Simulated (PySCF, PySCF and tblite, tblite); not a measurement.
# C6H9F: telling isomers apart by computed NMR, part 2 of 4

PySCF and tblite. Atoms count from 0. Earlier steps stand in the parts before.

## Step 9: Shieldings, isomer A, conformer 2: PBE0/pcSseg-1 in chloroform

The job: settings as JSON, then the geometry in Å.

```
{"job": {"xc": "PBE0", "basis": "pcSseg-1", "solvent": "chloroform", "kind": "nmr", "pop": false}, "charge": 0, "multiplicity": 1}
C      3.016161     0.400030    -0.503071
C      2.111762     0.034740     0.417348
C      0.677889     0.037863     0.201067
C     -0.225970    -0.319186     1.126109
F      0.191057    -0.706032     2.340742
C     -1.709409    -0.359511     1.019048
C     -2.281086     0.060385    -0.321590
H      4.086880     0.378101    -0.288137
H      2.713470     0.732290    -1.501163
H      2.451396    -0.291834     1.405627
H      0.301842     0.348757    -0.775975
H     -2.027839    -1.386806     1.273118
H     -2.114693     0.271648     1.830449
H     -2.007159     1.097248    -0.568737
H     -3.378477    -0.001284    -0.308351
H     -1.919175    -0.588078    -1.133709
```

Output:

```text
coarse grid: 13184 points
cycle   1  E = -333.3346551507  dE =  7.358e-01  |g| = 5.393e-01  |ddm| = 3.519e+00
cycle   2  E = -333.2908014681  dE =  4.385e-02  |g| = 7.203e-01  |ddm| = 8.741e-01
cycle   3  E = -333.3955045620  dE = -1.047e-01  |g| = 9.715e-02  |ddm| = 5.237e-01
cycle   4  E = -333.3977796478  dE = -2.275e-03  |g| = 3.336e-02  |ddm| = 1.144e-01
cycle   5  E = -333.3980400313  dE = -2.604e-04  |g| = 9.116e-03  |ddm| = 3.220e-02
cycle   6  E = -333.3980557278  dE = -1.570e-05  |g| = 2.941e-03  |ddm| = 8.944e-03
cycle   7  E = -333.3980575156  dE = -1.788e-06  |g| = 6.297e-04  |ddm| = 2.572e-03
final grid: 127200 points
cycle   8  E = -333.4467873055  dE = -4.089e-05  |g| = 8.111e-03  |ddm| = 3.575e-02
cycle   9  E = -333.4467832642  dE =  4.041e-06  |g| = 9.558e-03  |ddm| = 1.405e-02
cycle  10  E = -333.4468038258  dE = -2.056e-05  |g| = 1.312e-03  |ddm| = 7.574e-03
cycle  11  E = -333.4468040885  dE = -2.627e-07  |g| = 1.746e-04  |ddm| = 1.163e-03
cycle  12  E = -333.4468040924  dE = -3.858e-09  |g| = 8.138e-05  |ddm| = 1.774e-04
cycle  13  E = -333.4468040940  dE = -1.578e-09  |g| = 2.154e-05  |ddm| = 7.935e-05
cycle  14  E = -333.4468040941  dE = -1.045e-10  |g| = 7.664e-06  |ddm| = 2.138e-05
converged SCF energy = -333.4468040941

GIAO shielding tensors (ppm)
atom      isotropic    diamagn.    paramagn.     s11        s22        s33       span
  0 C       64.013     253.965    -189.952    -41.371     74.722    158.689    200.060
  1 C       47.388     253.011    -205.623    -73.558     45.733    169.990    243.548
  2 C       74.496     259.341    -184.844    -19.066     93.584    148.970    168.036
  3 C       11.472     253.582    -242.110    -78.486     46.014     66.888    145.374
  4 F      272.995     477.614    -204.619    167.260    260.460    391.265    224.004
  5 C      157.367     249.657     -92.290    145.844    152.666    173.591     27.747
  6 C      175.047     249.535     -74.488    168.475    173.004    183.661     15.186
  7 H       25.951      27.185      -1.234     23.667     24.669     29.516      5.849
  8 H       25.856      31.234      -5.378     23.127     24.773     29.668      6.540
  9 H       24.368      30.197      -5.829     21.928     22.221     28.954      7.026
 10 H       25.950      35.981     -10.031     23.027     23.398     31.424      8.397
 11 H       28.933      28.977      -0.044     24.193     28.240     34.365     10.172
 12 H       28.933      28.788       0.146     24.194     28.237     34.369     10.175
 13 H       30.208      31.027      -0.819     26.331     28.351     35.942      9.611
 14 H       30.041      27.235       2.806     25.358     27.478     37.288     11.930
 15 H       30.210      31.185      -0.975     26.340     28.357     35.934      9.594
```

Run time: 17 s. Hardware: 1 thread of Arm Neoverse V1, shared host; peak memory 1.1 GiB.

This run: HOMO -6.43 eV, LUMO -0.63 eV; dipole 2.05 D.

## Step 10: Single-point energy, isomer A, conformer 2: PBE0/def2-TZVP in chloroform

Changed since step 9:

```diff
@@ -1,2 +1,2 @@
-{"job": {"xc": "PBE0", "basis": "pcSseg-1", "solvent": "chloroform", "kind": "nmr", "pop": false}, "charge": 0, "multiplicity": 1}
+{"job": {"xc": "PBE0", "basis": "def2-TZVP", "solvent": "chloroform", "kind": "sp"}, "charge": 0, "multiplicity": 1}
 C      3.016161     0.400030    -0.503071
```

Output:

```text
coarse grid: 13184 points
cycle   1  E = -333.5535721092  dE =  7.273e-01  |g| = 5.668e-01  |ddm| = 3.010e+00
cycle   2  E = -333.5068022608  dE =  4.677e-02  |g| = 7.560e-01  |ddm| = 9.938e-01
cycle   3  E = -333.6186138935  dE = -1.118e-01  |g| = 1.034e-01  |ddm| = 5.611e-01
cycle   4  E = -333.6210528651  dE = -2.439e-03  |g| = 3.952e-02  |ddm| = 1.199e-01
cycle   5  E = -333.6214267170  dE = -3.739e-04  |g| = 9.934e-03  |ddm| = 3.723e-02
cycle   6  E = -333.6214445080  dE = -1.779e-05  |g| = 3.376e-03  |ddm| = 1.011e-02
cycle   7  E = -333.6214468533  dE = -2.345e-06  |g| = 6.569e-04  |ddm| = 2.958e-03
final grid: 127200 points
cycle   8  E = -333.6103938504  dE = -8.631e-05  |g| = 7.895e-03  |ddm| = 9.387e-02
cycle   9  E = -333.6103912903  dE =  2.560e-06  |g| = 8.671e-03  |ddm| = 1.260e-02
cycle  10  E = -333.6104087574  dE = -1.747e-05  |g| = 1.306e-03  |ddm| = 6.032e-03
cycle  11  E = -333.6104090002  dE = -2.428e-07  |g| = 3.165e-04  |ddm| = 1.654e-03
cycle  12  E = -333.6104090149  dE = -1.476e-08  |g| = 8.334e-05  |ddm| = 3.402e-04
cycle  13  E = -333.6104090165  dE = -1.502e-09  |g| = 2.813e-05  |ddm| = 7.947e-05
cycle  14  E = -333.6104090166  dE = -1.857e-10  |g| = 8.827e-06  |ddm| = 2.680e-05
converged SCF energy = -333.6104090166
```

Wall time 20 s (1 thread of Arm Neoverse V1, shared host); peak memory 1.1 GiB.

Key values: HOMO -6.40 eV, LUMO -0.65 eV; dipole 2.04 D.

## Step 11: Shieldings, isomer A, conformer 3: PBE0/pcSseg-1 in chloroform

The job: settings as JSON, then the geometry in Å.

```
{"job": {"xc": "PBE0", "basis": "pcSseg-1", "solvent": "chloroform", "kind": "nmr", "pop": false}, "charge": 0, "multiplicity": 1}
C      2.893723    -0.706625     0.429144
C      2.258515    -0.105944    -0.589887
C      0.923984     0.480526    -0.604832
C      0.036679     0.563113     0.398841
F      0.332362     0.060064     1.606307
C     -1.323499     1.165888     0.356666
C     -2.430252     0.171871     0.697642
H      3.902456    -1.102010     0.288734
H      2.439472    -0.821193     1.414087
H      2.788525    -0.034684    -1.546500
H      0.590507     0.915206    -1.549131
H     -1.350353     2.004000     1.076559
H     -1.480914     1.600571    -0.641293
H     -2.270478    -0.263982     1.694512
H     -2.458424    -0.652486    -0.030928
H     -3.413236     0.665144     0.695991
```

Output:

```text
coarse grid: 13184 points
cycle   1  E = -333.3327734321  dE =  7.203e-01  |g| = 5.288e-01  |ddm| = 3.486e+00
cycle   2  E = -333.2966039785  dE =  3.617e-02  |g| = 6.916e-01  |ddm| = 8.491e-01
cycle   3  E = -333.3919950252  dE = -9.539e-02  |g| = 9.019e-02  |ddm| = 5.036e-01
cycle   4  E = -333.3938906902  dE = -1.896e-03  |g| = 3.209e-02  |ddm| = 1.011e-01
cycle   5  E = -333.3941350542  dE = -2.444e-04  |g| = 8.789e-03  |ddm| = 3.005e-02
cycle   6  E = -333.3941495240  dE = -1.447e-05  |g| = 3.311e-03  |ddm| = 9.220e-03
cycle   7  E = -333.3941517980  dE = -2.274e-06  |g| = 6.546e-04  |ddm| = 2.853e-03
final grid: 127200 points
cycle   8  E = -333.4423412040  dE = -3.298e-05  |g| = 7.813e-03  |ddm| = 2.877e-02
cycle   9  E = -333.4423367625  dE =  4.441e-06  |g| = 9.403e-03  |ddm| = 1.323e-02
cycle  10  E = -333.4423564713  dE = -1.971e-05  |g| = 1.280e-03  |ddm| = 7.172e-03
cycle  11  E = -333.4423567461  dE = -2.748e-07  |g| = 1.817e-04  |ddm| = 9.934e-04
cycle  12  E = -333.4423567512  dE = -5.148e-09  |g| = 9.300e-05  |ddm| = 2.147e-04
cycle  13  E = -333.4423567534  dE = -2.149e-09  |g| = 2.118e-05  |ddm| = 8.561e-05
cycle  14  E = -333.4423567535  dE = -9.322e-11  |g| = 7.523e-06  |ddm| = 1.940e-05
converged SCF energy = -333.4423567535

GIAO shielding tensors (ppm)
atom      isotropic    diamagn.    paramagn.     s11        s22        s33       span
  0 C       57.791     255.344    -197.554    -57.258     66.968    163.662    220.920
  1 C       47.872     252.787    -204.915    -71.896     55.855    159.656    231.553
  2 C       78.096     259.906    -181.810    -19.619    108.303    145.605    165.223
  3 C        8.328     252.886    -244.558    -82.274     41.832     65.426    147.700
  4 F      271.926     479.213    -207.287    153.944    235.971    425.863    271.920
  5 C      153.846     249.147     -95.301    141.381    147.335    172.823     31.443
  6 C      171.368     246.939     -75.571    160.048    168.570    185.485     25.437
  7 H       25.536      27.134      -1.598     23.255     24.756     28.596      5.341
  8 H       25.127      32.433      -7.306     22.750     23.028     29.604      6.853
  9 H       25.212      29.111      -3.898     22.755     25.222     27.660      4.905
 10 H       26.154      33.774      -7.619     23.219     25.453     29.790      6.571
 11 H       28.774      29.073      -0.299     24.659     27.688     33.974      9.316
 12 H       29.194      31.120      -1.926     24.746     28.870     33.967      9.221
 13 H       29.792      29.550       0.241     25.172     29.160     35.043      9.871
 14 H       30.297      29.989       0.307     26.466     28.401     36.023      9.557
 15 H       30.074      27.220       2.854     25.863     27.168     37.191     11.328
```

Run time: 18 s. Hardware: 1 thread of Arm Neoverse V1, shared host; peak memory 1.1 GiB.

In short: HOMO -6.45 eV, LUMO -0.83 eV; dipole 2.01 D.

## Step 12: Single-point energy, isomer A, conformer 3: PBE0/def2-TZVP in chloroform

Changed since step 11:

```diff
@@ -1,2 +1,2 @@
-{"job": {"xc": "PBE0", "basis": "pcSseg-1", "solvent": "chloroform", "kind": "nmr", "pop": false}, "charge": 0, "multiplicity": 1}
+{"job": {"xc": "PBE0", "basis": "def2-TZVP", "solvent": "chloroform", "kind": "sp"}, "charge": 0, "multiplicity": 1}
 C      2.893723    -0.706625     0.429144
```

Output:

```text
coarse grid: 13184 points
cycle   1  E = -333.5504352951  dE =  7.120e-01  |g| = 5.582e-01  |ddm| = 2.950e+00
cycle   2  E = -333.5108651963  dE =  3.957e-02  |g| = 7.307e-01  |ddm| = 8.783e-01
cycle   3  E = -333.6142011307  dE = -1.033e-01  |g| = 9.685e-02  |ddm| = 5.087e-01
cycle   4  E = -333.6162442365  dE = -2.043e-03  |g| = 3.750e-02  |ddm| = 9.880e-02
cycle   5  E = -333.6165824841  dE = -3.382e-04  |g| = 9.148e-03  |ddm| = 3.187e-02
cycle   6  E = -333.6165975235  dE = -1.504e-05  |g| = 3.736e-03  |ddm| = 8.672e-03
cycle   7  E = -333.6166004168  dE = -2.893e-06  |g| = 6.326e-04  |ddm| = 2.759e-03
final grid: 127200 points
cycle   8  E = -333.6051755925  dE = -7.518e-05  |g| = 7.679e-03  |ddm| = 8.226e-02
cycle   9  E = -333.6051724330  dE =  3.160e-06  |g| = 8.666e-03  |ddm| = 1.155e-02
cycle  10  E = -333.6051896978  dE = -1.726e-05  |g| = 1.253e-03  |ddm| = 5.948e-03
cycle  11  E = -333.6051899260  dE = -2.282e-07  |g| = 3.152e-04  |ddm| = 1.041e-03
cycle  12  E = -333.6051899427  dE = -1.672e-08  |g| = 9.229e-05  |ddm| = 2.719e-04
cycle  13  E = -333.6051899447  dE = -1.997e-09  |g| = 2.998e-05  |ddm| = 8.578e-05
cycle  14  E = -333.6051899449  dE = -2.084e-10  |g| = 8.493e-06  |ddm| = 2.486e-05
converged SCF energy = -333.6051899449
```

Wall time 20 s (1 thread of Arm Neoverse V1, shared host); peak memory 1.1 GiB.

In short: HOMO -6.42 eV, LUMO -0.85 eV; dipole 2.04 D.

## Step 13: Couplings, isomer A, conformer 1: B3LYP/pcJ-1+pcSseg-1

The job: settings as JSON, then the geometry in Å.

```
{"job": {"xc": "B3LYP", "basis": {"default": "pcSseg-1", "H": "pcJ-1", "F": "pcJ-1"}, "nuclei": ["H", "F", "P", "Si", "B"], "kind": "j"}, "charge": 0, "multiplicity": 1}
C      3.380450     0.161496     0.227216
C      2.171302    -0.388672     0.043787
C      0.917357     0.272716     0.346669
C     -0.293029    -0.275521     0.158035
F     -0.383307    -1.522470    -0.331061
C     -1.624528     0.327657     0.432078
C     -2.464654    -0.491713     1.407479
H      4.295309    -0.381660    -0.019934
H      3.492547     1.172875     0.630843
H      2.096780    -1.401874    -0.363269
H      0.945369     1.287676     0.751960
H     -1.471491     1.350560     0.806043
H     -2.164372     0.417841    -0.528042
H     -2.612035    -1.514595     1.031275
H     -3.455228    -0.035455     1.549001
H     -1.974517    -0.560678     2.390657
```

Output:

```text
coarse grid: 13184 points
cycle   1  E = -333.7213334077  dE =  6.615e-01  |g| = 6.017e-01  |ddm| = 3.189e+00
cycle   2  E = -333.6469516107  dE =  7.438e-02  |g| = 8.586e-01  |ddm| = 1.089e+00
cycle   3  E = -333.7950296229  dE = -1.481e-01  |g| = 1.425e-01  |ddm| = 6.917e-01
cycle   4  E = -333.8000150450  dE = -4.985e-03  |g| = 5.310e-02  |ddm| = 1.802e-01
cycle   5  E = -333.8006784953  dE = -6.635e-04  |g| = 1.848e-02  |ddm| = 5.586e-02
cycle   6  E = -333.8007449627  dE = -6.647e-05  |g| = 4.546e-03  |ddm| = 1.711e-02
cycle   7  E = -333.8007492821  dE = -4.319e-06  |g| = 1.146e-03  |ddm| = 4.271e-03
final grid: 127200 points
cycle   8  E = -333.8593203510  dE = -6.926e-05  |g| = 6.928e-03  |ddm| = 2.323e-02
cycle   9  E = -333.8593130997  dE =  7.251e-06  |g| = 9.222e-03  |ddm| = 1.141e-02
cycle  10  E = -333.8593311768  dE = -1.808e-05  |g| = 1.046e-03  |ddm| = 6.930e-03
cycle  11  E = -333.8593313498  dE = -1.730e-07  |g| = 2.394e-04  |ddm| = 9.524e-04
cycle  12  E = -333.8593313586  dE = -8.800e-09  |g| = 1.134e-04  |ddm| = 2.362e-04
cycle  13  E = -333.8593313617  dE = -3.080e-09  |g| = 2.951e-05  |ddm| = 1.254e-04
cycle  14  E = -333.8593313619  dE = -1.939e-10  |g| = 9.554e-06  |ddm| = 3.224e-05
converged SCF energy = -333.8593313619

Indirect spin-spin couplings (Hz)
  i      j    bonds     total        FC       PSO       DSO        SD
  4 F    7 H    5     -3.053    -2.237    -0.006    -0.678    -0.132
  4 F    8 H    5     -1.604    -0.687     0.389    -0.969    -0.337
  4 F    9 H    4      2.108     2.304    -1.132     1.324    -0.388
  4 F   10 H    3     27.864    34.146    -4.470    -2.219     0.407
  4 F   11 H    3     37.805    40.013    -0.299    -2.069     0.160
  4 F   12 H    3     -0.133    -0.983     1.142    -0.197    -0.095
  4 F   13 H    4      0.942     1.054    -1.136     1.055    -0.031
  7 H    8 H    2      1.792     1.913     3.369    -3.490         -
  7 H    9 H    3     11.826    12.243     0.099    -0.516         -
  7 H   10 H    4     -1.232    -0.877     1.278    -1.633         -
  7 H   12 H    6     -1.951    -1.803     0.672    -0.820         -
  7 H   14 H    7     -0.174    -0.054     0.577    -0.698         -
  8 H    9 H    3     18.172    19.049     2.256    -3.133         -
  8 H   10 H    4     -0.695    -0.846    -1.123     1.274         -
  8 H   12 H    6     -1.837    -1.717     0.515    -0.635         -
  8 H   14 H    7     -0.175    -0.079     0.444    -0.539         -
  9 H   10 H    3     11.913    12.412     2.310    -2.810         -
  9 H   11 H    5     -0.209    -0.015     0.969    -1.162         -
  9 H   12 H    5      0.734     0.874     0.772    -0.912         -
 10 H   11 H    4      0.581     0.326    -1.621     1.876         -
 10 H   12 H    4     -2.219    -2.053     0.758    -0.925         -
 11 H   12 H    2    -15.789   -15.761     1.890    -1.918         -
 11 H   13 H    3     16.759    17.150     2.355    -2.745         -
 11 H   14 H    3      3.796     3.920     0.409    -0.533         -
 11 H   15 H    3      4.353     4.461     0.355    -0.462         -
 12 H   13 H    3      4.216     4.308     0.339    -0.430         -
 12 H   14 H    3      4.659     4.748     0.286    -0.375         -
 12 H   15 H    3     16.344    16.731     2.368    -2.756         -
 13 H   14 H    2    -14.470   -14.327     2.369    -2.512         -
 13 H   15 H    2    -14.056   -13.928     2.242    -2.369         -
 14 H   15 H    2    -13.920   -13.753     2.416    -2.582         -
```

Run time: 37 s. Hardware: 1 thread of Arm Neoverse V1, shared host; peak memory 1.1 GiB.

Key values: HOMO -6.20 eV, LUMO -0.86 eV; dipole 1.53 D.

## Step 14: Couplings, isomer A, conformer 2: B3LYP/pcJ-1+pcSseg-1

The job: settings as JSON, then the geometry in Å.

```
{"job": {"xc": "B3LYP", "basis": {"default": "pcSseg-1", "H": "pcJ-1", "F": "pcJ-1"}, "nuclei": ["H", "F", "P", "Si", "B"], "kind": "j"}, "charge": 0, "multiplicity": 1}
C      3.016161     0.400030    -0.503071
C      2.111762     0.034740     0.417348
C      0.677889     0.037863     0.201067
C     -0.225970    -0.319186     1.126109
F      0.191057    -0.706032     2.340742
C     -1.709409    -0.359511     1.019048
C     -2.281086     0.060385    -0.321590
H      4.086880     0.378101    -0.288137
H      2.713470     0.732290    -1.501163
H      2.451396    -0.291834     1.405627
H      0.301842     0.348757    -0.775975
H     -2.027839    -1.386806     1.273118
H     -2.114693     0.271648     1.830449
H     -2.007159     1.097248    -0.568737
H     -3.378477    -0.001284    -0.308351
H     -1.919175    -0.588078    -1.133709
```

Output:

```text
coarse grid: 13184 points
cycle   1  E = -333.7181945940  dE =  6.758e-01  |g| = 6.077e-01  |ddm| = 3.215e+00
cycle   2  E = -333.6350698602  dE =  8.312e-02  |g| = 8.777e-01  |ddm| = 1.096e+00
cycle   3  E = -333.7930546635  dE = -1.580e-01  |g| = 1.494e-01  |ddm| = 7.012e-01
cycle   4  E = -333.7987232872  dE = -5.669e-03  |g| = 5.138e-02  |ddm| = 1.932e-01
cycle   5  E = -333.7993263683  dE = -6.031e-04  |g| = 1.766e-02  |ddm| = 5.314e-02
cycle   6  E = -333.7993868692  dE = -6.050e-05  |g| = 4.530e-03  |ddm| = 1.555e-02
cycle   7  E = -333.7993913124  dE = -4.443e-06  |g| = 1.358e-03  |ddm| = 4.309e-03
final grid: 127200 points
cycle   8  E = -333.8586314403  dE = -7.526e-05  |g| = 7.002e-03  |ddm| = 3.062e-02
cycle   9  E = -333.8586235519  dE =  7.888e-06  |g| = 9.388e-03  |ddm| = 1.149e-02
cycle  10  E = -333.8586426586  dE = -1.911e-05  |g| = 1.168e-03  |ddm| = 7.089e-03
cycle  11  E = -333.8586428887  dE = -2.301e-07  |g| = 2.658e-04  |ddm| = 1.169e-03
cycle  12  E = -333.8586429000  dE = -1.126e-08  |g| = 1.363e-04  |ddm| = 2.934e-04
cycle  13  E = -333.8586429045  dE = -4.462e-09  |g| = 3.670e-05  |ddm| = 1.239e-04
cycle  14  E = -333.8586429048  dE = -3.280e-10  |g| = 9.163e-06  |ddm| = 3.702e-05
converged SCF energy = -333.8586429048

Indirect spin-spin couplings (Hz)
  i      j    bonds     total        FC       PSO       DSO        SD
  4 F    7 H    5     -2.972    -2.145    -0.002    -0.692    -0.133
  4 F    8 H    5     -1.547    -0.632     0.400    -0.983    -0.332
  4 F    9 H    4      1.964     2.151    -1.094     1.296    -0.389
  4 F   10 H    3     29.663    35.550    -4.198    -2.207     0.518
  4 F   11 H    3      1.146     1.031     0.408    -0.007    -0.285
  4 F   12 H    3      1.015     0.901     0.406    -0.010    -0.282
  4 F   13 H    4     -1.872    -1.115     0.272    -1.115     0.086
  4 F   14 H    4      3.447     3.646     0.890    -1.249     0.160
  4 F   15 H    4     -1.877    -1.122     0.273    -1.114     0.086
  7 H    8 H    2      1.779     1.897     3.362    -3.480         -
  7 H    9 H    3     11.780    12.194     0.098    -0.513         -
  7 H   10 H    4     -1.197    -0.850     1.244    -1.592         -
  7 H   11 H    6     -1.929    -1.776     0.689    -0.842         -
  7 H   12 H    6     -1.918    -1.765     0.689    -0.843         -
  8 H    9 H    3     18.156    19.029     2.252    -3.126         -
  8 H   10 H    4     -0.672    -0.839    -1.190     1.358         -
  8 H   11 H    6     -1.823    -1.686     0.583    -0.721         -
  8 H   12 H    6     -1.816    -1.679     0.579    -0.716         -
  9 H   10 H    3     11.933    12.423     2.272    -2.762         -
  9 H   11 H    5      0.739     0.877     0.764    -0.902         -
  9 H   12 H    5      0.740     0.880     0.773    -0.913         -
 10 H   11 H    4     -2.474    -2.254     0.957    -1.177         -
 10 H   12 H    4     -2.474    -2.254     0.955    -1.176         -
 10 H   13 H    5      0.170    -0.154    -1.720     2.045         -
 10 H   15 H    5      0.172    -0.152    -1.717     2.041         -
 11 H   12 H    2    -22.615   -22.669     1.738    -1.684         -
 11 H   13 H    3     16.438    16.821     2.362    -2.745         -
 11 H   14 H    3      4.394     4.502     0.322    -0.430         -
 11 H   15 H    3      4.074     4.200     0.351    -0.477         -
 12 H   13 H    3      4.063     4.190     0.355    -0.482         -
 12 H   14 H    3      4.384     4.492     0.322    -0.430         -
 12 H   15 H    3     16.420    16.803     2.362    -2.746         -
 13 H   14 H    2    -14.834   -14.686     2.384    -2.532         -
 13 H   15 H    2    -13.439   -13.334     2.296    -2.401         -
 14 H   15 H    2    -14.832   -14.684     2.384    -2.533         -
```

It took 40 s on 1 thread of Arm Neoverse V1, shared host; peak memory 1.1 GiB.

This run: HOMO -6.18 eV, LUMO -0.80 eV; dipole 1.69 D.

[end of part 2 of 4]
